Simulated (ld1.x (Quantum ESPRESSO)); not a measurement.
# Sulfur: generating and testing a PAW potential, part 2 of 2

Aim: build the potential from the settings below, then test how well it stands in for the atom: other configurations, scattering, ghost states and the plane-wave cutoff that it needs.

ld1.x (Quantum ESPRESSO) 7.5; PBE, scalar-relativistic. The steps go on from the part before.

**3. Testing the new file in other configurations**

The input, S.test.in:

```
 &input
   title='S', zed=16., rel=1, dft='PBE', iswitch=2,
   config='[Ne] 3s2 3p4 3d-2'
 /
 &test
   file_pseudo='S.UPF', nconf=8,
   configts(1)='2s2 2p6 3s2 3p4',
   configts(2)='2s2 2p6 3s2 3p3',
   configts(3)='2s2 2p6 3s2 3p2',
   configts(4)='2s2 2p6 3s2 3p1',
   configts(5)='2s2 2p6 3s1 3p5',
   configts(6)='2s2 2p6 3s2 3p0',
   configts(7)='2s2 2p6 3s2 3p3.5',
   configts(8)='2s1 2p6 3s2 3p4'
 /
```

On the command line:

```console
ld1.x < S.test.in > S.test.out
```

S.test.out, the pseudopotential blocks:

```text
     ---------------------- Testing the pseudopotential ----------------------

     S
     scalar relativistic calculation

     atomic number is 16.00   valence charge is 14.00
     dft =SLA  PW   PBX  PBC   lsd =0 sic =0 latt =0  beta=0.20 tr2=1.0E-14
     mesh =1151 r(mesh) =  99.72449 xmin = -7.00 dx = 0.01250

     n l     nl             e AE (Ry)        e PS (Ry)    De AE-PS (Ry)
     1 0     2S   1( 2.00)      -15.56031      -15.55980       -0.00051
     2 1     2P   1( 6.00)      -11.50299      -11.50244       -0.00054
     2 0     3S   1( 2.00)       -1.26832       -1.26832       -0.00001
     3 1     3P   1( 4.00)       -0.51514       -0.51509       -0.00005

     eps = 6.8E-16  iter =  8

     Etot =    -798.093271 Ry,    -399.046635 Ha,  -10858.612127 eV
     Etotps =  -323.712169 Ry,    -161.856084 Ha,   -4404.328427 eV

     Ekin =     312.104692 Ry,     156.052346 Ha,    4246.400658 eV
     Encl =    -792.816249 Ry,    -396.408124 Ha,  -10786.814582 eV
     Ehrt =     207.932896 Ry,     103.966448 Ha,    2829.071178 eV
     Ecxc =     -50.933508 Ry,     -25.466754 Ha,    -692.985681 eV
     (Ecc =     -13.242647 Ry,      -6.621324 Ha,    -180.175394 eV)

     ---------------------- End of pseudopotential test ----------------------

     ---------------------- Testing the pseudopotential ----------------------

     S
     scalar relativistic calculation

     atomic number is 16.00   valence charge is 14.00
     dft =SLA  PW   PBX  PBC   lsd =0 sic =0 latt =0  beta=0.20 tr2=1.0E-14
     mesh =1151 r(mesh) =  99.72449 xmin = -7.00 dx = 0.01250

     n l     nl             e AE (Ry)        e PS (Ry)    De AE-PS (Ry)
     1 0     2S   1( 2.00)      -16.42324      -16.42258       -0.00066
     2 1     2P   1( 6.00)      -12.36778      -12.36706       -0.00072
     2 0     3S   1( 2.00)       -2.03078       -2.03077       -0.00001
     3 1     3P   1( 3.00)       -1.23448       -1.23439       -0.00009

     eps = 1.5E-15  iter =  9

     Etot =    -797.228269 Ry,    -398.614134 Ha,  -10846.843171 eV
     Etotps =  -322.847176 Ry,    -161.423588 Ha,   -4392.559608 eV
     dEtot_ae =       0.865002 Ry
     dEtot_ps =       0.864992 Ry,   Delta E=       0.000010 Ry

     Ekin =     311.289886 Ry,     155.644943 Ha,    4235.314657 eV
     Encl =    -780.635643 Ry,    -390.317822 Ha,  -10621.089000 eV
     Ehrt =     196.792207 Ry,      98.396104 Ha,    2677.494382 eV
     Ecxc =     -50.293626 Ry,     -25.146813 Ha,    -684.279647 eV
     (Ecc =     -13.242647 Ry,      -6.621324 Ha,    -180.175394 eV)

     ---------------------- End of pseudopotential test ----------------------

     ---------------------- Testing the pseudopotential ----------------------

     S
     scalar relativistic calculation

     atomic number is 16.00   valence charge is 14.00
     dft =SLA  PW   PBX  PBC   lsd =0 sic =0 latt =0  beta=0.20 tr2=1.0E-14
     mesh =1151 r(mesh) =  99.72449 xmin = -7.00 dx = 0.01250

     n l     nl             e AE (Ry)        e PS (Ry)    De AE-PS (Ry)
     1 0     2S   1( 2.00)      -17.45127      -17.45044       -0.00084
     2 1     2P   1( 6.00)      -13.39944      -13.39850       -0.00095
     2 0     3S   1( 2.00)       -2.89551       -2.89553        0.00002
     3 1     3P   1( 2.00)       -2.05644       -2.05630       -0.00014

     eps = 4.0E-16  iter = 10

     Etot =    -795.590456 Ry,    -397.795228 Ha,  -10824.559602 eV
     Etotps =  -321.209371 Ry,    -160.604685 Ha,   -4370.276127 eV
     dEtot_ae =       2.502814 Ry
     dEtot_ps =       2.502798 Ry,   Delta E=       0.000017 Ry

     Ekin =     309.700487 Ry,     154.850244 Ha,    4213.689790 eV
     Encl =    -765.912721 Ry,    -382.956361 Ha,  -10420.773444 eV
     Ehrt =     184.542064 Ry,      92.271032 Ha,    2510.822691 eV
     Ecxc =     -49.539201 Ry,     -24.769600 Ha,    -674.015164 eV
     (Ecc =     -13.242647 Ry,      -6.621324 Ha,    -180.175394 eV)

     ---------------------- End of pseudopotential test ----------------------

     ---------------------- Testing the pseudopotential ----------------------

     S
     scalar relativistic calculation

     atomic number is 16.00   valence charge is 14.00
     dft =SLA  PW   PBX  PBC   lsd =0 sic =0 latt =0  beta=0.20 tr2=1.0E-14
     mesh =1151 r(mesh) =  99.72449 xmin = -7.00 dx = 0.01250

     n l     nl             e AE (Ry)        e PS (Ry)    De AE-PS (Ry)
     1 0     2S   1( 2.00)      -18.62360      -18.62261       -0.00099
     2 1     2P   1( 6.00)      -14.57744      -14.57624       -0.00120
     2 0     3S   1( 2.00)       -3.83970       -3.83982        0.00011
     3 1     3P   1( 1.00)       -2.96012       -2.95994       -0.00018

     eps = 4.7E-15  iter = 10

     Etot =    -793.088429 Ry,    -396.544214 Ha,  -10790.517782 eV
     Etotps =  -318.707353 Ry,    -159.353677 Ha,   -4336.234446 eV
     dEtot_ae =       5.004842 Ry
     dEtot_ps =       5.004815 Ry,   Delta E=       0.000027 Ry

     Ekin =     307.240210 Ry,     153.620105 Ha,    4180.216013 eV
     Encl =    -748.881498 Ry,    -374.440749 Ha,  -10189.051854 eV
     Ehrt =     171.641347 Ry,      85.820674 Ha,    2335.299498 eV
     Ecxc =     -48.707412 Ry,     -24.353706 Ha,    -662.698103 eV
     (Ecc =     -13.242647 Ry,      -6.621324 Ha,    -180.175394 eV)

     ---------------------- End of pseudopotential test ----------------------

     ---------------------- Testing the pseudopotential ----------------------

     S
     scalar relativistic calculation

     atomic number is 16.00   valence charge is 14.00
     dft =SLA  PW   PBX  PBC   lsd =0 sic =0 latt =0  beta=0.20 tr2=1.0E-14
     mesh =1151 r(mesh) =  99.72449 xmin = -7.00 dx = 0.01250

     n l     nl             e AE (Ry)        e PS (Ry)    De AE-PS (Ry)
     1 0     2S   1( 2.00)      -15.66628      -15.66625       -0.00003
     2 1     2P   1( 6.00)      -11.60794      -11.60802        0.00008
     2 0     3S   1( 1.00)       -1.31802       -1.31789       -0.00013
     3 1     3P   1( 5.00)       -0.55568       -0.55564       -0.00004

     eps = 1.0E-15  iter = 11

     Etot =    -797.335435 Ry,    -398.667718 Ha,  -10848.301246 eV
     Etotps =  -322.954340 Ry,    -161.477170 Ha,   -4394.017637 eV
     dEtot_ae =       0.757836 Ry
     dEtot_ps =       0.757829 Ry,   Delta E=       0.000007 Ry

     Ekin =     311.240089 Ry,     155.620045 Ha,    4234.637139 eV
     Encl =    -790.167269 Ry,    -395.083635 Ha,  -10750.773382 eV
     Ehrt =     206.802111 Ry,     103.401056 Ha,    2813.686064 eV
     Ecxc =     -50.829271 Ry,     -25.414635 Ha,    -691.567458 eV
     (Ecc =     -13.242647 Ry,      -6.621324 Ha,    -180.175394 eV)

     ---------------------- End of pseudopotential test ----------------------

     ---------------------- Testing the pseudopotential ----------------------

     S
     scalar relativistic calculation

     atomic number is 16.00   valence charge is 14.00
     dft =SLA  PW   PBX  PBC   lsd =0 sic =0 latt =0  beta=0.20 tr2=1.0E-14
     mesh =1151 r(mesh) =  99.72449 xmin = -7.00 dx = 0.01250

     n l     nl             e AE (Ry)        e PS (Ry)    De AE-PS (Ry)
     1 0     2S   1( 2.00)      -19.92766      -19.92662       -0.00104
     2 1     2P   1( 6.00)      -15.88949      -15.88806       -0.00144
     2 0     3S   1( 2.00)       -4.84547       -4.84577        0.00030
     3 1     3P   1( 0.00)       -3.92855       -3.92833       -0.00023

     eps = 6.3E-15  iter = 11

     Etot =    -789.648916 Ry,    -394.824458 Ha,  -10743.720824 eV
     Etotps =  -315.267850 Ry,    -157.633925 Ha,   -4289.437616 eV
     dEtot_ae =       8.444355 Ry
     dEtot_ps =       8.444319 Ry,   Delta E=       0.000036 Ry

     Ekin =     303.831208 Ry,     151.915604 Ha,    4133.834178 eV
     Encl =    -729.673580 Ry,    -364.836790 Ha,   -9927.714812 eV
     Ehrt =     158.406876 Ry,      79.203438 Ha,    2155.235343 eV
     Ecxc =     -47.832354 Ry,     -23.916177 Ha,    -650.792326 eV
     (Ecc =     -13.242647 Ry,      -6.621324 Ha,    -180.175394 eV)

     ---------------------- End of pseudopotential test ----------------------

     ---------------------- Testing the pseudopotential ----------------------

     S
     scalar relativistic calculation

     atomic number is 16.00   valence charge is 14.00
     dft =SLA  PW   PBX  PBC   lsd =0 sic =0 latt =0  beta=0.20 tr2=1.0E-14
     mesh =1151 r(mesh) =  99.72449 xmin = -7.00 dx = 0.01250

     n l     nl             e AE (Ry)        e PS (Ry)    De AE-PS (Ry)
     1 0     2S   1( 2.00)      -15.96922      -15.96864       -0.00058
     2 1     2P   1( 6.00)      -11.91263      -11.91200       -0.00062
     2 0     3S   1( 2.00)       -1.63479       -1.63478       -0.00001
     3 1     3P   1( 3.50)       -0.86020       -0.86013       -0.00007

     eps = 3.5E-17  iter =  9

     Etot =    -797.750778 Ry,    -398.875389 Ha,  -10853.952278 eV
     Etotps =  -323.369682 Ry,    -161.684841 Ha,   -4399.668658 eV
     dEtot_ae =       0.342493 Ry
     dEtot_ps =       0.342487 Ry,   Delta E=       0.000006 Ry

     Ekin =     311.787129 Ry,     155.893565 Ha,    4242.080000 eV
     Encl =    -787.066218 Ry,    -393.533109 Ha,  -10708.581433 eV
     Ehrt =     202.540129 Ry,     101.270065 Ha,    2755.698842 eV
     Ecxc =     -50.630722 Ry,     -25.315361 Ha,    -688.866068 eV
     (Ecc =     -13.242647 Ry,      -6.621324 Ha,    -180.175394 eV)

     ---------------------- End of pseudopotential test ----------------------

     ---------------------- Testing the pseudopotential ----------------------

     S
     scalar relativistic calculation

     atomic number is 16.00   valence charge is 14.00
     dft =SLA  PW   PBX  PBC   lsd =0 sic =0 latt =0  beta=0.20 tr2=1.0E-14
     mesh =1151 r(mesh) =  99.72449 xmin = -7.00 dx = 0.01250

     n l     nl             e AE (Ry)        e PS (Ry)    De AE-PS (Ry)
     1 0     2S   1( 1.00)      -17.89839      -17.89937        0.00098
     2 1     2P   1( 6.00)      -13.93706      -13.93494       -0.00211
     2 0     3S   1( 2.00)       -2.25851       -2.25801       -0.00050
     3 1     3P   1( 4.00)       -1.40793       -1.40810        0.00017

     eps = 2.7E-15  iter = 17

     Etot =    -781.385999 Ry,    -390.692999 Ha,  -10631.298111 eV
     Etotps =  -307.004419 Ry,    -153.502209 Ha,   -4177.007912 eV
     dEtot_ae =      16.707272 Ry
     dEtot_ps =      16.707750 Ry,   Delta E=      -0.000478 Ry

     Ekin =     294.737390 Ry,     147.368695 Ha,    4010.106481 eV
     Encl =    -736.950430 Ry,    -368.475215 Ha,  -10026.721398 eV
     Ehrt =     183.594145 Ry,      91.797072 Ha,    2497.925592 eV
     Ecxc =     -48.385524 Ry,     -24.192762 Ha,    -658.318587 eV
     (Ecc =     -13.242647 Ry,      -6.621324 Ha,    -180.175394 eV)

     ---------------------- End of pseudopotential test ----------------------
```

The tests as a table, with energies relative to 2s2 2p6 3s2 3p4. The frozen-core shift comes from a second all-electron run, not shown, with the core orbitals held at their reference shape; it is that run's ΔE less the relaxed one.

```csv
valence configuration,charge,ΔE all-electron (eV),error AE − PS (meV),frozen-core shift (meV)
2s2 2p6 3s2 3p3,+1,11.769,+0.1,0.0
2s2 2p6 3s2 3p2,+2,34.053,+0.2,0.0
2s2 2p6 3s2 3p1,+3,68.094,+0.4,0.0
2s2 2p6 3s1 3p5,0,10.311,+0.1,0.0
2s2 2p6 3s2 3p0,+4,114.891,+0.5,+0.1
2s2 2p6 3s2 3p3.5,+0.5,4.660,+0.1,0.0
2s1 2p6 3s2 3p4,+1,227.314,-6.5,+2.3
```

**4. Logarithmic derivatives**

Taken from the files of the generation run. The phase is arctan(r·u′/u) with u = r·R, unwrapped, with energies in Ry. A pole is an energy at which the radial function vanishes at the test radius. The pseudo phase is shifted by a multiple of π to meet the all-electron one at the reference energy. Levels narrower than the energy grid can be missing from the poles. Left out: s, where the overlap operator is not positive , so their phases aren't trusted. The last column is the largest difference on the grid between −1 and +1 Ry.

```tsv
channel	radius (bohr)	reference (Ry)	poles AE	poles PS	window around the reference with phases within 0.05 rad (Ry)	largest difference near zero (rad)
p	1.05	-0.52	-10.86	-10.86	the whole range	0.000
d	1.05	0.45	none	none	the whole range	0.000
```

Phases (rad) along the scan:

| E (Ry) | p AE | p PS | d AE | d PS |
| --- | --- | --- | --- | --- |
| -18.00 | 1.297 | 1.297 | 1.349 | 1.349 |
| -17.04 | 1.281 | 1.280 | 1.343 | 1.343 |
| -16.08 | 1.259 | 1.259 | 1.337 | 1.337 |
| -15.12 | 1.228 | 1.228 | 1.330 | 1.330 |
| -14.16 | 1.175 | 1.175 | 1.322 | 1.322 |
| -13.20 | 1.053 | 1.053 | 1.314 | 1.314 |
| -12.24 | 0.396 | 0.396 | 1.305 | 1.305 |
| -11.28 | -1.416 | -1.415 | 1.294 | 1.294 |
| -10.32 | -1.666 | -1.665 | 1.283 | 1.283 |
| -9.36 | -1.748 | -1.748 | 1.270 | 1.270 |
| -8.40 | -1.796 | -1.796 | 1.256 | 1.255 |
| -7.44 | -1.832 | -1.832 | 1.239 | 1.238 |
| -6.48 | -1.864 | -1.864 | 1.219 | 1.219 |
| -5.52 | -1.897 | -1.897 | 1.196 | 1.195 |
| -4.56 | -1.931 | -1.931 | 1.168 | 1.167 |
| -3.60 | -1.970 | -1.970 | 1.133 | 1.133 |
| -2.64 | -2.016 | -2.016 | 1.090 | 1.090 |
| -1.68 | -2.073 | -2.073 | 1.035 | 1.035 |
| -0.72 | -2.146 | -2.145 | 0.960 | 0.960 |
| 0.24 | -2.242 | -2.242 | 0.856 | 0.856 |
| 1.20 | -2.377 | -2.377 | 0.702 | 0.702 |
| 2.16 | -2.569 | -2.569 | 0.469 | 0.469 |
| 3.12 | -2.842 | -2.842 | 0.125 | 0.124 |
| 4.08 | -3.195 | -3.196 | -0.301 | -0.303 |

**5. Plane-wave convergence, by spherical Bessel functions**

A separate test, outside the generator: the pseudo-atom's Hamiltonian at the reference potential is diagonalised in spherical Bessel functions j_l(qr) that vanish at 20 bohr, with q² up to the cutoff.

No cutoffs are read. The overlap operator is not positive in s (lowest eigenvalue -0.141), so the test is not defined there. The ghost test is not conclusive.

**6. What came out**

This closing draws on all 2 parts.

| quantity | value |
| --- | --- |
| cutoffs | not determined |
| bound ghosts | not determined |
| largest test error (AE − PS) | -6.5 meV, for 2s1 2p6 3s2 3p4 |
| largest phase difference near zero energy, channels read | 0.000 rad |
| lowest eigenvalue of the overlap (Bessel basis) | -0.141 (s) |
| density cutoff estimated by the generator | 1052 Ry |

**Reading.** The overlap operator is not positive definite in s, so a plane-wave run would break down once the basis is large enough. The worst unpolarised test, 2s1 2p6 3s2 3p4, is off by 6.5 meV on 227.3 eV; by total energies transferability rates as good. No cutoffs are read. Ghosts could not be judged. Near zero energy the phases of the channels with partial waves that could be evaluated agree within 0.001 rad. These are tests on the free atom; a crystal test is still owed.

Run time: the calculation behind this took 2 s of wall time on one thread of Arm Neoverse V2. The machine was shared, so the time is rough.
